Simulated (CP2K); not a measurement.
**CH5FOSi (SMILES C[SiH](O)F): PBE/TZV2P-MOLOPT-PBE-GTH (core potential)**

Aim: the energy change on altering one bond length of CH5FOSi at PBE/TZV2P-MOLOPT-PBE-GTH (core potential), from 2 runs. 

The results are computed with CP2K 2026.2.

**1. The system as given**

CH5FOSi has 9 atoms, charge 0, and is taken as a singlet. As SMILES, `C[SiH](O)F`. The shape is that of a PBE0-D4/def2-TZVP optimisation. This is one conformer, not always the lowest.

Bond lengths: C1–Si2 1.851 Å, Si2–O3 1.634 Å, Si2–F4 1.601 Å, C1–H5 1.093 Å, C1–H6 1.093 Å, C1–H7 1.093 Å, Si2–H8 1.477 Å, O3–H9 0.958 Å. Some angles: C1–Si2–O3 113.2°, C1–Si2–F4 107.2°, O3–Si2–F4 109.7°, C1–Si2–H8 113.7°, O3–Si2–H8 105.4°, F4–Si2–H8 107.6°, Si2–C1–H5 110.5°, Si2–C1–H6 110.6°, Si2–C1–H7 111.4°, Si2–O3–H9 119.0°.

**2. A single-point energy at PBE/TZV2P-MOLOPT-PBE-GTH (core potential)**

Contents of job.inp:

```
&GLOBAL
  PROJECT job
  RUN_TYPE ENERGY
  PRINT_LEVEL MEDIUM
&END GLOBAL
&FORCE_EVAL
  METHOD QS
  &DFT
    BASIS_SET_FILE_NAME BASIS_MOLOPT_UZH
    POTENTIAL_FILE_NAME POTENTIAL_UZH
    &QS
      METHOD GPW
      EPS_DEFAULT 1.0E-10
    &END QS
    &MGRID
      CUTOFF 400
      REL_CUTOFF 50
      NGRIDS 4
    &END MGRID
    &POISSON
      PERIODIC NONE
      POISSON_SOLVER MULTIPOLE
    &END POISSON
    &SCF
      SCF_GUESS ATOMIC
      EPS_SCF 1.0E-06
      MAX_SCF 150
      ADDED_MOS 3
      &DIAGONALIZATION
        ALGORITHM STANDARD
      &END DIAGONALIZATION
      &MIXING
        METHOD BROYDEN_MIXING
        ALPHA 0.3
        NBUFFER 8
      &END MIXING
    &END SCF
    &XC
      &XC_FUNCTIONAL PBE
      &END XC_FUNCTIONAL
    &END XC
    &PRINT
      &MOMENTS
        PERIODIC F
        REFERENCE COM
        MAX_MOMENT 1
      &END MOMENTS
      &MO ON
        ENERGIES T
        OCCUPATION_NUMBERS T
        NDIGITS 6
        &EACH
          QS_SCF 0
        &END EACH
        ADD_LAST NUMERIC
      &END MO
      &HIRSHFELD OFF
      &END HIRSHFELD
    &END PRINT
  &END DFT
  &SUBSYS
    &CELL
      ABC 10.5 9.6 9.8
      PERIODIC NONE
    &END CELL
    &COORD
      C     -1.059200     0.382700     0.202100
      Si     0.598700    -0.059400    -0.491700
      O      1.699800    -0.426000     0.658800
      F      0.386100    -1.319200    -1.457200
      H     -1.759300     0.624200    -0.601500
      H     -0.982100     1.251700     0.860100
      H     -1.484000    -0.445000     0.776700
      H      1.214000     1.018000    -1.292600
      H      1.474600    -1.073100     1.328200
    &END COORD
    &TOPOLOGY
      &CENTER_COORDINATES
      &END CENTER_COORDINATES
    &END TOPOLOGY
    &KIND C
      BASIS_SET TZV2P-MOLOPT-PBE-GTH-q4
      POTENTIAL GTH-PBE-q4
    &END KIND
    &KIND Si
      BASIS_SET TZV2P-MOLOPT-PBE-GTH-q4
      POTENTIAL GTH-PBE-q4
    &END KIND
    &KIND O
      BASIS_SET TZV2P-MOLOPT-PBE-GTH-q6
      POTENTIAL GTH-PBE-q6
    &END KIND
    &KIND F
      BASIS_SET TZV2P-MOLOPT-PBE-GTH-q7
      POTENTIAL GTH-PBE-q7
    &END KIND
    &KIND H
      BASIS_SET TZV2P-MOLOPT-PBE-GTH-q1
      POTENTIAL GTH-PBE-q1
    &END KIND
  &END SUBSYS
&END FORCE_EVAL
```

Command:

```console
$ OMP_NUM_THREADS=1 cp2k.psmp -i job.inp -o job.out
```

What it wrote, shortened:

```text
CP2K| version string:                                       CP2K version 2026.2
[...]
 GLOBAL| Method name                                                        CP2K
[...]
 GLOBAL| Run type                                                         ENERGY
[...]
 DFT| Spin restricted Kohn-Sham (RKS) calculation                            RKS
 DFT| Multiplicity                                                             1
[...]
 DFT| Charge                                                                   0
[...]
 FUNCTIONAL| PBE:
 QS| Method:                                                                 GPW
[...]
 QS| Density cutoff [a.u.]:                                                200.0
[...]
 QS| Relative density cutoff [a.u.]:                                        25.0
[...]
                             - Atoms:                                          9
[...]
                             - Spherical basis functions:                    186
[...]
 Number of electrons:                                                         26
[...]
     1 NoMix/Diag. 0.30E+00    1.0     0.78260105       -52.5140583624 -5.25E+01
[...]
    22 Broy./Diag. 0.30E+00    1.2     0.00000089       -52.9782633916 -1.58E-06
  *** SCF run converged in    22 steps ***
[...]
  Overlap energy of the core charge distribution:               0.00000094921265
  Self energy of the core charge distribution:               -136.51657637331110
  Core Hamiltonian energy:                                     39.13515056604968
  Hartree energy:                                              57.42971284977639
  Exchange-correlation energy:                                -13.02655138333312
  Total energy:                                               -52.97826339160551
[...]
                     Mulliken Population Analysis
 #  Atom  Element  Kind  Atomic population                           Net charge
       1     C        1          4.055288                             -0.055288
       2     Si       2          3.194276                              0.805724
       3     O        3          6.386257                             -0.386257
       4     F        4          7.382722                             -0.382722
       5     H        5          0.998271                              0.001729
       6     H        5          1.004875                             -0.004875
       7     H        5          1.006258                             -0.006258
       8     H        5          1.099174                             -0.099174
       9     H        5          0.872878                              0.127122
 # Total charge                             26.000000                 -0.000000
[...]
  Dipole moment [Debye]
    X= -0.1338277E+01 Y=  0.2912349E+00 Z=  0.1650875E+01  Total=      2.1450392
 ENERGY| Total FORCE_EVAL ( QS ) energy [hartree]            -52.978263391605509
[...]
```

It took 27 s on 1 thread of Arm Neoverse V2, shared host; peak memory 1.3 GiB.

**3. The distorted shape**

Contents of molecule.xyz:

```xyz
9

C     -1.389528     0.492679    -0.143048
Si     0.268372     0.050579    -0.836848
O      1.699800    -0.426000     0.658800
F      0.055772    -1.209221    -1.802348
H     -2.089628     0.734179    -0.946648
H     -1.312428     1.361679     0.514952
H     -1.814328    -0.335021     0.431552
H      0.883672     1.127979    -1.637748
H      1.474600    -1.073100     1.328200
```

Contents of mol.inp:

```
&GLOBAL
  PROJECT mol
  RUN_TYPE ENERGY
  PRINT_LEVEL MEDIUM
&END GLOBAL

&FORCE_EVAL
  METHOD QS
  &DFT
    BASIS_SET_FILE_NAME BASIS_MOLOPT_UZH
    POTENTIAL_FILE_NAME POTENTIAL_UZH
    &QS
      METHOD GPW
      EPS_DEFAULT 1.0E-10
    &END QS
    &MGRID
      CUTOFF 400
      REL_CUTOFF 50
      NGRIDS 4
    &END MGRID
    &POISSON
      PERIODIC NONE
      POISSON_SOLVER MULTIPOLE
    &END POISSON
    &SCF
      SCF_GUESS ATOMIC
      EPS_SCF 1.0E-06
      MAX_SCF 80
      ADDED_MOS 3
      &DIAGONALIZATION
        ALGORITHM STANDARD
      &END DIAGONALIZATION
      &MIXING
        METHOD PULAY_MIXING
        ALPHA 0.4
        NBUFFER 4
      &END MIXING
    &END SCF
    &XC
      &XC_FUNCTIONAL PBE
      &END XC_FUNCTIONAL
    &END XC
    &PRINT
      &MOMENTS
        PERIODIC F
        REFERENCE COM
        MAX_MOMENT 1
      &END MOMENTS
      &MO ON
        ENERGIES T
        OCCUPATION_NUMBERS T
        NDIGITS 6
        &EACH
          QS_SCF 0
        &END EACH
        ADD_LAST NUMERIC
      &END MO
      &HIRSHFELD OFF
      &END HIRSHFELD
    &END PRINT
  &END DFT
  &SUBSYS
    &CELL
      ABC 10.8 9.6 10.1
      PERIODIC NONE
    &END CELL
    &TOPOLOGY
      COORD_FILE_NAME molecule.xyz
      COORD_FILE_FORMAT XYZ
      &CENTER_COORDINATES
      &END CENTER_COORDINATES
    &END TOPOLOGY
    &KIND C
      BASIS_SET TZV2P-MOLOPT-PBE-GTH-q4
      POTENTIAL GTH-PBE-q4
    &END KIND
    &KIND Si
      BASIS_SET TZV2P-MOLOPT-PBE-GTH-q4
      POTENTIAL GTH-PBE-q4
    &END KIND
    &KIND O
      BASIS_SET TZV2P-MOLOPT-PBE-GTH-q6
      POTENTIAL GTH-PBE-q6
    &END KIND
    &KIND F
      BASIS_SET TZV2P-MOLOPT-PBE-GTH-q7
      POTENTIAL GTH-PBE-q7
    &END KIND
    &KIND H
      BASIS_SET TZV2P-MOLOPT-PBE-GTH-q1
      POTENTIAL GTH-PBE-q1
    &END KIND
  &END SUBSYS
&END FORCE_EVAL
```

Command:

```console
$ OMP_NUM_THREADS=1 cp2k.psmp -i mol.inp -o mol.out
```

What it wrote, shortened:

```text
CP2K| version string:                                       CP2K version 2026.2
[...]
 GLOBAL| Method name                                                        CP2K
[...]
 GLOBAL| Run type                                                         ENERGY
[...]
 DFT| Spin restricted Kohn-Sham (RKS) calculation                            RKS
 DFT| Multiplicity                                                             1
[...]
 DFT| Charge                                                                   0
[...]
 FUNCTIONAL| PBE:
 QS| Method:                                                                 GPW
[...]
 QS| Density cutoff [a.u.]:                                                200.0
[...]
 QS| Relative density cutoff [a.u.]:                                        25.0
[...]
                             - Atoms:                                          9
[...]
                             - Spherical basis functions:                    186
[...]
 Number of electrons:                                                         26
[...]
     1 NoMix/Diag. 0.40E+00    1.1     0.77030517       -52.3820128236 -5.24E+01
[...]
    27 Pulay/Diag. 0.40E+00    1.2     0.00000089       -52.9187364218 -2.81E-06
  *** SCF run converged in    27 steps ***
[...]
  Overlap energy of the core charge distribution:               0.00000094260607
  Self energy of the core charge distribution:               -136.51657637331110
  Core Hamiltonian energy:                                     38.70899166300160
  Hartree energy:                                              57.77850564181937
  Exchange-correlation energy:                                -12.88965829587473
  Total energy:                                               -52.91873642175878
[...]
  Dipole moment [Debye]
    X= -0.2749791E+01 Y=  0.9408680E+00 Z=  0.2149952E+00  Total=      2.9142418
 ENERGY| Total FORCE_EVAL ( QS ) energy [hartree]            -52.918736421758780
[...]
```

Wall time 34 s (1 thread of Arm Neoverse V2, shared host); peak memory 1.1 GiB.

**4. Results**

Level: PBE/TZV2P-MOLOPT-PBE-GTH (core potential).

```
                                                          quantity         value
                                         first shape: total energy  -52.97826 Eh
                                        first shape: dipole moment        2.15 D
                                          first shape: HOMO energy      -7.45 eV
                                          first shape: LUMO energy      -0.32 eV
                                        first shape: HOMO–LUMO gap       7.14 eV
                                     distorted shape: total energy  -52.91874 Eh
                                    distorted shape: dipole moment        2.91 D
                                      distorted shape: HOMO energy      -6.34 eV
                                      distorted shape: LUMO energy      -1.48 eV
                                    distorted shape: HOMO–LUMO gap       4.87 eV
energy change with the Si2–O3 bond stretched from 1.634 to 2.124 Å      1.620 eV
```

**Reading.** With the Si2–O3 bond stretched from 1.634 to 2.124 Å the energy rises by 1.62 eV (37 kcal/mol). The first shape isn't relaxed at this level, so the change isn't measured from a minimum.
